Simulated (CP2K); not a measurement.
# Si2H4Cl2O2 (SMILES O[SiH2]O[SiH](Cl)Cl) at AM1

Aim: the vertical singlet–triplet gap of Si2H4Cl2O2 at AM1, from 2 runs. 

Program for the calculation: CP2K 2026.2.

## Step 1: Starting point

Si2H4Cl2O2 has 10 atoms, charge 0, and is taken as a singlet. As SMILES, `O[SiH2]O[SiH](Cl)Cl`. Geometry: a rough force-field guess. This is one conformer, not always the lowest.

Bond lengths: O1–Si2 1.688 Å, Si2–O3 1.619 Å, O3–Si4 1.706 Å, Si4–Cl5 1.973 Å, Si4–Cl6 2.008 Å, O1–H7 0.926 Å, Si2–H8 1.477 Å, Si2–H9 1.492 Å, Si4–H10 1.519 Å. Some angles: O1–Si2–O3 108.2°, Si2–O3–Si4 140.7°, O3–Si4–Cl5 108.9°, O3–Si4–Cl6 107.6°, Cl5–Si4–Cl6 109.4°, O1–Si2–H8 109.5°, O1–Si2–H9 110.9°, O3–Si2–H8 107.7°, O3–Si2–H9 107.8°, Si2–O1–H7 115.8°.

## Step 2: Energy and gradient at AM1

Input file molecule.inp:

```
&global
 project_name molecule
 run_type ENERGY_FORCE
 print_level MEDIUM
&end

&force_eval
 method QUICKSTEP
 &dft
  &qs
   method AM1
   eps_default 1.0E-10
   &se
    &coulomb
     cutoff [angstrom] 50
     rc_range [angstrom] 0
    &end
    &exchange
     cutoff [angstrom] 50
     rc_range [angstrom] 0
    &end
   &end
  &end
  &poisson
   periodic NONE
   poisson_solver ANALYTIC
  &end
  &scf
   scf_guess ATOMIC
   eps_scf 1.0E-06
   max_scf 50
   &ot
    minimizer DIIS
    preconditioner FULL_SINGLE_INVERSE
   &end
   &outer_scf
    eps_scf 1.0E-06
    max_scf 10
   &end
  &end
  # extra output
  &print
   &moments
    periodic F
    reference COM
    max_moment 1
   &end
   &mo_cubes
    nlumo 1
    nhomo -1
    write_cube F
   &end
   &hirshfeld OFF
   &end
  &end
 &end
 # atoms, cell and kinds
 &subsys
  # vacuum box
  &cell
   abc 14.9 15.1 13.1
   periodic NONE
  &end
  &coord
   O     -1.292700    -2.116200     0.944700
   Si    -1.134400    -0.765000    -0.053800
   O      0.278300    -0.049100     0.282300
   Si     1.189600     1.331700    -0.133300
   Cl     2.675800     1.525000     1.150500
   Cl     1.934300     1.035700    -1.974100
   H     -0.508400    -2.568400     1.138100
   H     -1.094100    -1.196700    -1.465400
   H     -2.221100     0.223000     0.211100
   H      0.255900     2.528800    -0.097200
  &end
  &topology
   &center_coordinates
   &end
  &end
 &end
 # extra output
 &print
  &forces ON
  &end
 &end
&end
```

The run is started by

```console
$ OMP_NUM_THREADS=1 cp2k.psmp -i molecule.inp -o molecule.out
```

Output:

```text
CP2K| version string:                                       CP2K version 2026.2
[...]
 GLOBAL| Method name                                                        CP2K
[...]
 GLOBAL| Run type                                                   ENERGY_FORCE
[...]
                             - Atoms:                                         10
[...]
                             - Spherical basis functions:                     28
[...]
 Number of electrons:                                                         38
[...]
     1 OT DIIS     0.80E-01    0.0     0.31453456       -53.2374769528 -5.32E+01
[...]
    10 OT DIIS     0.80E-01    0.0     0.00000064       -59.4018588146 -4.72E-10
  *** SCF run converged in    10 steps ***
  Core-core repulsion energy [eV]:                           2849.82004414519133
  Core Hamiltonian energy [eV]:                             -2685.46421505465923
  Two-electron integral energy [eV]:                        -3561.52522217461819
  Electronic energy [eV]:                                   -4466.22682614196856
  Total energy [eV]:                                        -1616.40678199677677
  Atomic reference energy [eV]:                              1606.30268481663597
  Heat of formation [kcal/mol]:                              -233.00603478181995
[...]
 SE_DIPOLE| Moment [Debye]          0.39442064      -0.86875090       0.14589763
 SE_DIPOLE| Derivative [a.u.]       0.00000000       0.00000000       0.00000000
 *** WARNING in qs_scf_post_se.F:140 :: Printing of MO cube files not ***
 *** implemented for Semi-Empirical method.                           ***
 ENERGY| Total FORCE_EVAL ( QS ) energy [hartree]            -59.401858814623068
 FORCES| Atomic forces [hartree/bohr]
 FORCES|   Atom     x               y               z               |f|
 FORCES|      1 -2.08588916E-02 -1.91350164E-02  2.12560975E-02   3.53986425E-02
 FORCES|      2 -7.80425832E-02 -7.07336130E-04 -4.67053155E-02   9.09534585E-02
 FORCES|      3  6.60817062E-02  3.52068403E-02  1.38222178E-02   7.61404439E-02
 FORCES|      4 -2.10600176E-02  1.87213709E-02  1.83639903E-03   2.82380317E-02
 FORCES|      5  1.49993974E-02  3.18624014E-03  1.44481989E-02   2.10685666E-02
 FORCES|      6  3.65516064E-03 -5.28658597E-04 -1.29156069E-02   1.34332639E-02
 FORCES|      7  1.81421921E-02 -1.31343247E-02  5.92278374E-03   2.31674122E-02
 FORCES|      8 -3.22993528E-03  3.65115190E-03  7.32804938E-03   8.80134648E-03
 FORCES|      9  7.17617829E-03 -1.23072270E-02 -3.51567660E-03   1.46739685E-02
 FORCES|     10  1.31367931E-02 -1.49530405E-02 -1.47714738E-03   1.99587253E-02
 FORCES| Sum    -1.24900090E-16  2.91433544E-16 -7.71084585E-16
 FORCES| Total atomic force                                       8.33729561E-16
[...]
```

Wall time 1.1 s (1 thread of Arm Neoverse N1, shared host); peak memory 0.14 GiB.

## Step 3: The triplet at the same level

Input file gas.inp:

```
&GLOBAL
   PROJECT_NAME gas
   RUN_TYPE ENERGY_FORCE
   PRINT_LEVEL MEDIUM
&END GLOBAL

&FORCE_EVAL
   METHOD Quickstep
   &DFT
      MULTIPLICITY 3
      UKS T
      &QS
         METHOD AM1
         EPS_DEFAULT 1.0E-10
         &SE
            &COULOMB
               CUTOFF [angstrom] 50
               RC_RANGE [angstrom] 0
            &END COULOMB
            &EXCHANGE
               CUTOFF [angstrom] 50
               RC_RANGE [angstrom] 0
            &END EXCHANGE
         &END SE
      &END QS
      &POISSON
         PERIODIC NONE
         POISSON_SOLVER ANALYTIC
      &END POISSON
      &SCF
         SCF_GUESS ATOMIC
         EPS_SCF 1.0E-06
         MAX_SCF 50
         &OT
            MINIMIZER DIIS
            PRECONDITIONER FULL_ALL
         &END OT
         &OUTER_SCF
            EPS_SCF 1.0E-06
            MAX_SCF 10
         &END OUTER_SCF
      &END SCF
      &PRINT
         &MOMENTS
            PERIODIC F
            REFERENCE COM
            MAX_MOMENT 1
         &END MOMENTS
         &MO_CUBES
            NLUMO 1
            NHOMO -1
            WRITE_CUBE F
         &END MO_CUBES
         &HIRSHFELD OFF
         &END HIRSHFELD
      &END PRINT
   &END DFT
   &SUBSYS
      &CELL
         ABC 14.9 15.1 13.1
         PERIODIC NONE
      &END CELL
      &COORD
         O     -1.292700    -2.116200     0.944700
         Si    -1.134400    -0.765000    -0.053800
         O      0.278300    -0.049100     0.282300
         Si     1.189600     1.331700    -0.133300
         Cl     2.675800     1.525000     1.150500
         Cl     1.934300     1.035700    -1.974100
         H     -0.508400    -2.568400     1.138100
         H     -1.094100    -1.196700    -1.465400
         H     -2.221100     0.223000     0.211100
         H      0.255900     2.528800    -0.097200
      &END COORD
      &TOPOLOGY
         &CENTER_COORDINATES
         &END CENTER_COORDINATES
      &END TOPOLOGY
   &END SUBSYS
   &PRINT
      &FORCES ON
      &END FORCES
   &END PRINT
&END FORCE_EVAL
```

The run is started by

```console
$ OMP_NUM_THREADS=1 cp2k.psmp -i gas.inp > gas.out 2>&1
```

Output:

```text
CP2K| version string:                                       CP2K version 2026.2
[...]
 GLOBAL| Method name                                                        CP2K
[...]
 GLOBAL| Run type                                                   ENERGY_FORCE
[...]
                             - Atoms:                                         10
[...]
                             - Spherical basis functions:                     28
[...]
 Number of electrons:                                                         20
[...]
     1 OT DIIS     0.15E+00    0.0     0.17253592       -53.1451419260 -5.31E+01
[...]
     9 OT DIIS     0.15E+00    0.0     0.00000081       -59.2622933203 -2.65E-09
  *** SCF run converged in     9 steps ***
  Core-core repulsion energy [eV]:                           2849.82004414519133
  Core Hamiltonian energy [eV]:                             -2661.12590926707344
  Two-electron integral energy [eV]:                        -3602.60629327354718
  Electronic energy [eV]:                                   -4462.42905590384726
  Total energy [eV]:                                        -1612.60901175865547
  Atomic reference energy [eV]:                              1606.30268481663597
  Heat of formation [kcal/mol]:                              -145.42736561221921
[...]
 SE_DIPOLE| Moment [Debye]         -1.15318363      -1.75810299      -1.48870005
 SE_DIPOLE| Derivative [a.u.]       0.00000000       0.00000000       0.00000000
 *** WARNING in qs_scf_post_se.F:140 :: Printing of MO cube files not ***
 *** implemented for Semi-Empirical method.                           ***
 ENERGY| Total FORCE_EVAL ( QS ) energy [hartree]            -59.262293320468274
 FORCES| Atomic forces [hartree/bohr]
 FORCES|   Atom     x               y               z               |f|
 FORCES|      1 -2.10091008E-02 -2.06049625E-02  2.23934284E-02   3.69785402E-02
 FORCES|      2 -7.31988659E-02  5.14005298E-03 -5.04024879E-02   8.90219349E-02
 FORCES|      3  5.83156685E-02  2.73090590E-02  1.89478161E-02   6.71231825E-02
 FORCES|      4 -1.39396284E-02  1.58250591E-03 -1.02450605E-02   1.73717826E-02
 FORCES|      5  2.28473360E-02  1.01286358E-02  2.54470460E-02   3.56671021E-02
 FORCES|      6  1.71791865E-03  2.78032328E-04 -1.72885917E-02   1.73759589E-02
 FORCES|      7  1.80945930E-02 -1.26702187E-02  5.69466913E-03   2.28117950E-02
 FORCES|      8 -4.32480610E-03  2.70934027E-03  7.04771584E-03   8.70142351E-03
 FORCES|      9  6.41392238E-03 -1.24281090E-02 -3.28915393E-03   1.43671440E-02
 FORCES|     10  5.08296273E-03 -1.44433608E-03  1.69461862E-03   5.54926563E-03
 FORCES| Sum     7.49400542E-16 -8.32667268E-17  5.19116000E-16
 FORCES| Total atomic force                                       9.15432106E-16
[...]
```

It took 1.8 s on 1 thread of Arm Neoverse N1, shared host; peak memory 0.14 GiB.

## Step 4: Results

Level: AM1.

| quantity | value |
| --- | --- |
| singlet: total energy | -59.40186 Eh |
| singlet: dipole moment | 0.97 D |
| singlet: heat of formation at this unrelaxed shape | -233.0 kcal/mol |
| singlet: largest force on an atom | 4.677 eV/Å |
| triplet: total energy | -59.26229 Eh |
| triplet: dipole moment | 2.58 D |
| triplet: heat of formation at this unrelaxed shape | -145.4 kcal/mol |
| triplet: largest force on an atom | 4.578 eV/Å |
| vertical energy of the triplet above the singlet | 3.798 eV |

**Reading.** At this shape the triplet lies 3.80 eV (366 kJ/mol) above the singlet. The largest force (singlet) is 4.68 eV/Å: the shape isn't a stationary point for this species at this level.
